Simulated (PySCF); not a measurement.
# BH2Br (SMILES [H]B([H])Br): levels of theory compared

Wanted: a comparison of 6 runs (M06-2X/STO-3G, PBE0/STO-3G, SVWN5/STO-3G, r2SCAN/STO-3G, MP2/STO-3G, QCISD(T)/STO-3G) of BH2Br. Input form: a Python script.

Program for the calculation: PySCF 2.14.0.

2 further runs of the same task are left out: 2 set aside as unsound or not needed.

## Step 1: The system as given

BH2Br: 4 atoms, total charge 0, spin state singlet. As SMILES, `[H]B([H])Br`. Geometry: relaxed at GFN2-xTB.

Bond lengths: B1–Br4 1.842 Å, B1–H2 1.170 Å, B1–H3 1.170 Å. Angles: H2–B1–Br4 119.1°, H3–B1–Br4 119.1°, H2–B1–H3 121.9°.

## Step 2: The energy at M06-2X/STO-3G (run 1)

input.py

```python
from pyscf import gto, dft

mol = gto.M(
    atom=[
    ('B', (0.091040, 0.150920, -0.000430)),
    ('H', (1.259830, 0.109070, 0.015270)),
    ('H', (-0.490130, 1.165750, -0.019120)),
    ('Br', (-0.860740, -1.425740, 0.004280)),
],
    verbose=4,
    charge=0,
    basis='sto-3g',
    max_memory=1860,
)

mf = dft.RKS(mol)
mf.xc = 'm06-2x'
mf.grids.level = 5
mf.conv_tol = 1e-10
mf.kernel()
if not mf.converged:
    mf = mf.newton().run(mf.mo_coeff, mf.mo_occ)

etot = mf.e_tot
print('E = %.10f Eh' % etot)
```

Command:

```sh
$ OMP_NUM_THREADS=1 python input.py
```

Standard output:

```text
PySCF version 2.14.0

[... 69 lines left out ...]
converged SCF energy = -2571.78356723541
E = -2571.7835672354 Eh
```

It took 4.2 s on 1 thread of Arm Neoverse V1, shared host; peak memory 0.22 GiB.

## Step 3: The energy at PBE0/STO-3G (run 2)

calc.py

```python
from pyscf import gto, dft

mol = gto.Mole()
mol.atom = '''
B      0.172041     0.285197    -0.000813
H      2.380734     0.206112     0.028856
H     -0.926211     2.202948    -0.036132
Br    -1.626563    -2.694258     0.008088
'''
mol.unit = 'bohr'
mol.charge = 0
mol.max_memory = 1860
mol.verbose = 3
mol.basis = 'sto-3g'
mol.build()

mf = dft.RKS(mol, xc='pbe0')
mf.conv_tol = 1e-10
mf.grids.level = 5
mf.kernel()
if not mf.converged:
    mf = mf.newton().run(mf.mo_coeff, mf.mo_occ)

e_final = mf.e_tot
print('E(%s) = %.9f' % ('PBE0', e_final))
```

Command:

```sh
$ OMP_NUM_THREADS=1 python calc.py
```

Standard output:

```text
converged SCF energy = -2571.50057368119
E(PBE0) = -2571.500573681
```

It took 2.8 s on 1 thread of Arm Neoverse V1, shared host; peak memory 0.22 GiB.

Run 3 isn't shown in full; the table further down has it.

## Step 4: A single-point energy at r2SCAN/STO-3G (run 4)

calc.py

```python
from pyscf import gto, dft

mol = gto.M(
    atom=[
    ('B', (0.091040, 0.150920, -0.000430)),
    ('H', (1.259830, 0.109070, 0.015270)),
    ('H', (-0.490130, 1.165750, -0.019120)),
    ('Br', (-0.860740, -1.425740, 0.004280)),
],
    verbose=3,
    charge=0,
    basis='sto-3g',
    max_memory=1860,
    spin=0,
)

mf = dft.RKS(mol)
mf.xc = 'r2scan'
mf.grids.level = 5
mf.conv_tol = 1e-10
mf.kernel()
if not mf.converged:
    mf = mf.newton().run(mf.mo_coeff, mf.mo_occ)

e_final = mf.e_tot
print('E = %.10f Eh' % e_final)
```

Command:

```sh
$ OMP_NUM_THREADS=1 python calc.py
```

Standard output:

```text
converged SCF energy = -2571.82645678047
E = -2571.8264567805 Eh
```

Run time: 3.9 s. Hardware: 1 thread of Arm Neoverse V1, shared host; peak memory 0.22 GiB.

Run 5 isn't shown in full; the table further down has it.

## Step 5: A single-point energy at QCISD(T)/STO-3G (run 6)

input.py

```python
# BH2Br
from pyscf import gto, cc

molecule = gto.M(
    atom='''
B      0.091040     0.150920    -0.000430
H      1.259830     0.109070     0.015270
H     -0.490130     1.165750    -0.019120
Br    -0.860740    -1.425740     0.004280
''',
    max_memory=1860,
    verbose=3,
    basis='sto-3g',
    charge=0,
    spin=0,
)

myscf = molecule.RHF()
myscf.conv_tol = 1e-10
myscf.kernel()
if not myscf.converged:
    myscf = myscf.newton().run(myscf.mo_coeff, myscf.mo_occ)

mycc = cc.QCISD(myscf, frozen=10)
mycc.kernel()
e_t = mycc.qcisd_t()
e_final = mycc.e_tot + e_t
print('E = %.10f Eh' % e_final)
```

Command:

```sh
$ OMP_NUM_THREADS=1 python input.py
```

Standard output:

```text
converged SCF energy = -2570.21651173867
E(QCISD) = -2570.277940925194  E_corr = -0.06142918652710515
QCISD(T) correction = -0.00113276979806381
E = -2570.2790736950 Eh
```

It took 0.95 s on 1 thread of Arm Neoverse V1, shared host; peak memory 0.12 GiB.

## Step 6: Overview of the runs

| run | level | integration grid | frozen core orbitals | energy (Eh) | dipole moment (D) of the reference | HOMO energy (eV) | LUMO energy (eV) | wall time |
| --- | --- | --- | --- | --- | --- | --- | --- | --- |
| 1 | M06-2X/STO-3G | 5 | – | -2571.783567 | 0.23 | -6.95 | 2.28 | 4.2 s |
| 2 | PBE0/STO-3G | 5 | – | -2571.500574 | 0.08 | -5.77 | 1.16 | 2.8 s |
| 3 | SVWN5/STO-3G | 5 | – | -2567.683815 | 0.18 | -4.34 | -0.11 | 1.8 s |
| 4 | r2SCAN/STO-3G | 5 | – | -2571.826457 | 0.01 | -4.72 | 0.39 | 3.9 s |
| 5 | MP2/STO-3G | – | 10 | -2570.262059 | 0.74 | -8.75 | 6.05 | 0.85 s |
| 6 | QCISD(T)/STO-3G | – | 10 | -2570.279074 | 0.74 | -8.75 | 6.05 | 0.95 s |

## Step 7: Summary of results

```
                                           quantity           value
                                run 6: total energy  -2570.27907 Eh
        run 6: dipole moment (Hartree–Fock density)          0.74 D
         run 6: HOMO energy (Hartree–Fock orbitals)        -8.75 eV
         run 6: LUMO energy (Hartree–Fock orbitals)         6.05 eV
       run 6: HOMO–LUMO gap (Hartree–Fock orbitals)        14.80 eV
run 6: correlation energy (10 core orbitals frozen)       -62.6 mEh
                              run 6: (T) correction       -1.13 mEh
                               run 6: T1 diagnostic           0.013
```

In words: Over runs 1, 2, 3, 4 the dipole moment (its size) runs from 0.01 D (r2SCAN/STO-3G) to 0.23 D (M06-2X/STO-3G). Over runs 1, 2, 3, 4 the HOMO–LUMO gap runs from 4.24 eV (SVWN5/STO-3G) to 9.23 eV (M06-2X/STO-3G). Totals of different functionals can't be ranked against each other. In runs 1, 2, 3, 4, 5, 6 the basis is minimal, so the values are rough. All runs together took 15 s, the longest 4.2 s.
